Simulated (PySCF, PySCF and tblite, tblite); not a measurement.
# aminodiethylborane (C4H12BN): conformers and averaged spectra, part 4 of 4

PySCF and tblite. Atoms count from 0. The steps go on from the part before.

### 16 Shieldings, conformer 4: BP86/pcSseg-1 in chloroform

What the job is given:

```
{"job": {"xc": "BP86", "basis": "pcSseg-1", "solvent": "chloroform", "scf": {"damp": 0.3}, "kind": "nmr", "pop": false}, "charge": 0, "multiplicity": 1}
C     -2.265470     0.496723    -0.306419
C     -1.181757    -0.581987    -0.469056
B      0.042148    -0.309936     0.505843
N      0.131122    -1.035140     1.697427
C      1.165551     0.761904     0.172004
C      2.169208     0.210729    -0.854196
H     -1.859648     1.483630    -0.535004
H     -2.641153     0.508477     0.718206
H     -3.101847     0.302913    -0.979740
H     -0.852822    -0.577675    -1.513037
H     -1.635062    -1.559327    -0.274596
H      0.867729    -0.901104     2.365828
H     -0.536008    -1.736773     1.961961
H      0.718521     1.669880    -0.245180
H      1.716223     1.054260     1.071903
H      2.930896     0.957651    -1.083086
H      2.664003    -0.680110    -0.463430
H      1.659606    -0.057795    -1.781085
```

Log:

```text
damping 0.30 in the first 6 cycles
final grid: 131496 points
cycle   1  E = -239.1302118656  dE =  2.146e-01  |g| = 7.446e-01  |ddm| = 3.552e+00
cycle   2  E = -239.1981872027  dE = -6.798e-02  |g| = 5.728e-01  |ddm| = 1.100e+00
cycle   3  E = -239.2282445545  dE = -3.006e-02  |g| = 4.598e-01  |ddm| = 8.019e-01
cycle   4  E = -239.2445587677  dE = -1.631e-02  |g| = 3.811e-01  |ddm| = 6.256e-01
cycle   5  E = -239.2531858326  dE = -8.627e-03  |g| = 3.401e-01  |ddm| = 5.053e-01
cycle   6  E = -239.1962923433  dE =  5.689e-02  |g| = 6.003e-01  |ddm| = 6.294e-01
cycle   7  E = -239.0316387315  dE =  1.647e-01  |g| = 1.105e+00  |ddm| = 1.011e+00
cycle   8  E = -239.2775497632  dE = -2.459e-01  |g| = 7.137e-02  |ddm| = 5.793e-01
cycle   9  E = -239.2784126842  dE = -8.629e-04  |g| = 4.350e-02  |ddm| = 8.024e-02
cycle  10  E = -239.2788735151  dE = -4.608e-04  |g| = 3.661e-03  |ddm| = 3.518e-02
cycle  11  E = -239.2788769584  dE = -3.443e-06  |g| = 1.139e-03  |ddm| = 3.739e-03
cycle  12  E = -239.2788772527  dE = -2.943e-07  |g| = 1.660e-04  |ddm| = 1.144e-03
cycle  13  E = -239.2788772597  dE = -6.946e-09  |g| = 4.719e-05  |ddm| = 1.989e-04
cycle  14  E = -239.2788772601  dE = -4.644e-10  |g| = 2.052e-05  |ddm| = 5.329e-05
converged SCF energy = -239.2788772601

GIAO shielding tensors (ppm)
atom      isotropic    diamagn.    paramagn.     s11        s22        s33       span
  0 C      168.606     247.353     -78.747    159.870    164.146    181.803     21.934
  1 C      166.330     251.252     -84.922    160.018    167.981    170.991     10.973
  2 B       50.901     194.110    -143.208     16.279     25.058    111.367     95.088
  3 N      152.999     317.638    -164.639     70.127    185.888    202.982    132.855
  4 C      166.185     251.236     -85.051    159.860    167.633    171.063     11.203
  5 C      168.689     247.364     -78.675    160.307    163.966    181.792     21.485
  6 H       30.581      31.186      -0.605     25.976     30.101     35.666      9.691
  7 H       30.909      30.078       0.831     26.603     29.468     36.656     10.053
  8 H       30.283      28.431       1.853     25.892     27.666     37.293     11.401
  9 H       30.584      33.141      -2.557     27.150     29.444     35.158      8.008
 10 H       31.086      32.668      -1.582     27.365     29.757     36.136      8.771
 11 H       27.641      31.721      -4.080     22.856     25.283     34.784     11.929
 12 H       27.648      31.722      -4.075     22.851     25.305     34.787     11.936
 13 H       30.586      33.116      -2.530     27.182     29.417     35.160      7.978
 14 H       31.085      32.665      -1.580     27.335     29.810     36.110      8.775
 15 H       30.285      28.435       1.851     25.892     27.673     37.291     11.399
 16 H       30.909      30.065       0.844     26.618     29.422     36.687     10.069
 17 H       30.574      31.206      -0.632     25.954     30.136     35.633      9.679
```

It took 17 s on 1 thread of INTEL XEON PLATINUM 8581C at 2.10GHz, shared host; peak memory 1 GiB.

Key values: HOMO -6.51 eV, LUMO 0.00 eV; dipole 1.77 D.

### 17 The ensemble: properties at BP86/pcSseg-1 in chloroform

What the job is given:

```
{"job": {"study": "conf", "smiles": "CCB(N)CC", "search": {"seed": 6193, "n_embed": 150, "ff_keep": 22, "window": 1.0, "nmax": 10, "temps": [150, 220, 250, 298.15, 800], "t_ref": 298.15, "order": 0.001, "w0": 50.0}, "level": {"nmr": {"xc": "BP86", "basis": "pcSseg-1", "solvent": "chloroform", "scf": {"damp": 0.3}}, "alter": {"geometry": "GFN1-xTB"}, "change": "BP86/pcSseg-1; solvent chloroform; damp 0.3; GFN1-xTB geometries", "top": 4}, "kind": "conf"}, "charge": 0, "multiplicity": 1}
C      1.994921    -0.390620    -0.659116
C      1.124414    -0.591443     0.589974
B     -0.083993     0.436644     0.683541
N     -0.243375     1.174755     1.860099
C     -1.121001     0.660978    -0.499722
C     -1.797501    -0.638378    -0.961372
H      2.815647    -1.109721    -0.672547
H      2.417611     0.615387    -0.673198
H      1.403991    -0.527733    -1.565966
H      1.762829    -0.523601     1.477325
H      0.728636    -1.613004     0.565765
H      0.374202     1.091224     2.646854
H     -0.985821     1.836715     1.994188
H     -1.897772     1.375313    -0.206791
H     -0.601764     1.096330    -1.360744
H     -1.055625    -1.348465    -1.329869
H     -2.337381    -1.103298    -0.134740
H     -2.506778    -0.434765    -1.765338
```

Log:

```text
conformer  sym    E(xTB)   E(DFT)   G(298.15 K)  weight  dipole/D
    1     C1      0.000    0.181    0.154   0.2905    1.730
    2     C1      0.415    0.867    0.478   0.1681    1.777
    3     C2      0.258    0.000    0.000   0.3768    1.789
    4     C2      0.422    0.637    0.491   0.1646    1.772

mean shielding (ppm) by class
class atoms           150 K      220 K      250 K   298.15 K      800 K
  0 C  0,5          169.878    169.702    169.642    169.566    169.304
  1 C  1,4          166.112    166.015    165.978    165.926    165.694
  2 B  2             50.307      50.37      50.39     50.415     50.486
  3 N  3            152.786      152.8    152.806    152.815    152.864
  4 H  6,7,8         30.586     30.583     30.582      30.58     30.572
  5 H  9,10,13        30.74     30.751     30.754     30.759     30.771
  6 H  11,12         27.616     27.617     27.617     27.617     27.616
```

Run time: 67 s. Hardware: 1 thread of INTEL XEON PLATINUM 8581C at 2.10GHz, shared host. This counts the runs that the step sums up.

Against the first level, at 298 K (shieldings, ppm; largest changes first):

```tsv
atoms	mPW1PW91/pcSseg-1 in chloroform	BP86/pcSseg-1 in chloroform	change
N3	159.1	152.8	-6.3
C1, C4	171.3	165.9	-5.4
C0, C5	174.6	169.6	-5.0
B2	55.4	50.4	-5.0
H9, H10, H13, H14	30.98	30.76	-0.22
H6, H7, H8 and 3 more	30.76	30.58	-0.18
H11, H12	27.66	27.62	-0.04
```

Weights: from B3LYP/def2-SVP in chloroform energies 1: 28 %, 2: 22 %, 3: 33 %, 4: 17 %; from BP86/pcSseg-1 in chloroform energies 1: 29 %, 2: 17 %, 3: 38 %, 4: 16 % (with a dispersion term where the level has one and the same thermal terms, so they don't follow from the SCF energies alone). Times: 1.7 min and 67 s.

### 18 Outcome

The summary covers parts 1 to 4.

| quantity | value |
| --- | --- |
| conformers | 4; the first in weight is no. 3 (C2), 33 % at 298 K |
| root-mean-square dipole | 1.93 D |
| averaged $^{13}$C shifts (mPW1PW91/pcSseg-1 in chloroform) | 15.4, 12.1 ppm |
| averaged $^{1}$H shifts (mPW1PW91/pcSseg-1 in chloroform) | 4.09, 0.98, 0.77 ppm |

**Reading.** At 298 K conformer 3 holds 33 % of the ensemble (42 % at 150 K, 25 % at 800 K). xTB puts no. 1 lowest, DFT no. 3. Among conformers over 5 %, C1, C4 differ by 2.7 ppm, while the average moves by 0.5 ppm from 150 to 800 K. Conformer 1 (28 % of the weight) has an imaginary mode: no true minimum, yet counted in the averages. Where an open-chain amide-type bond turns slowly on the NMR time scale, such averages don't hold. Protons on O, N, S or Se exchange and bind to solvent, so their values hold for the lone molecule only. Going from mPW1PW91/pcSseg-1 in chloroform to BP86/pcSseg-1 in chloroform moves N3 most, by 6.3 ppm of raw shielding (the geometries differ too); the energies behind both averages, dispersion terms included where typed, rank the same conformer first.

Hardware for the timed runs behind this: one thread of Intel Xeon Platinum 8581C. The machines were shared with other jobs.
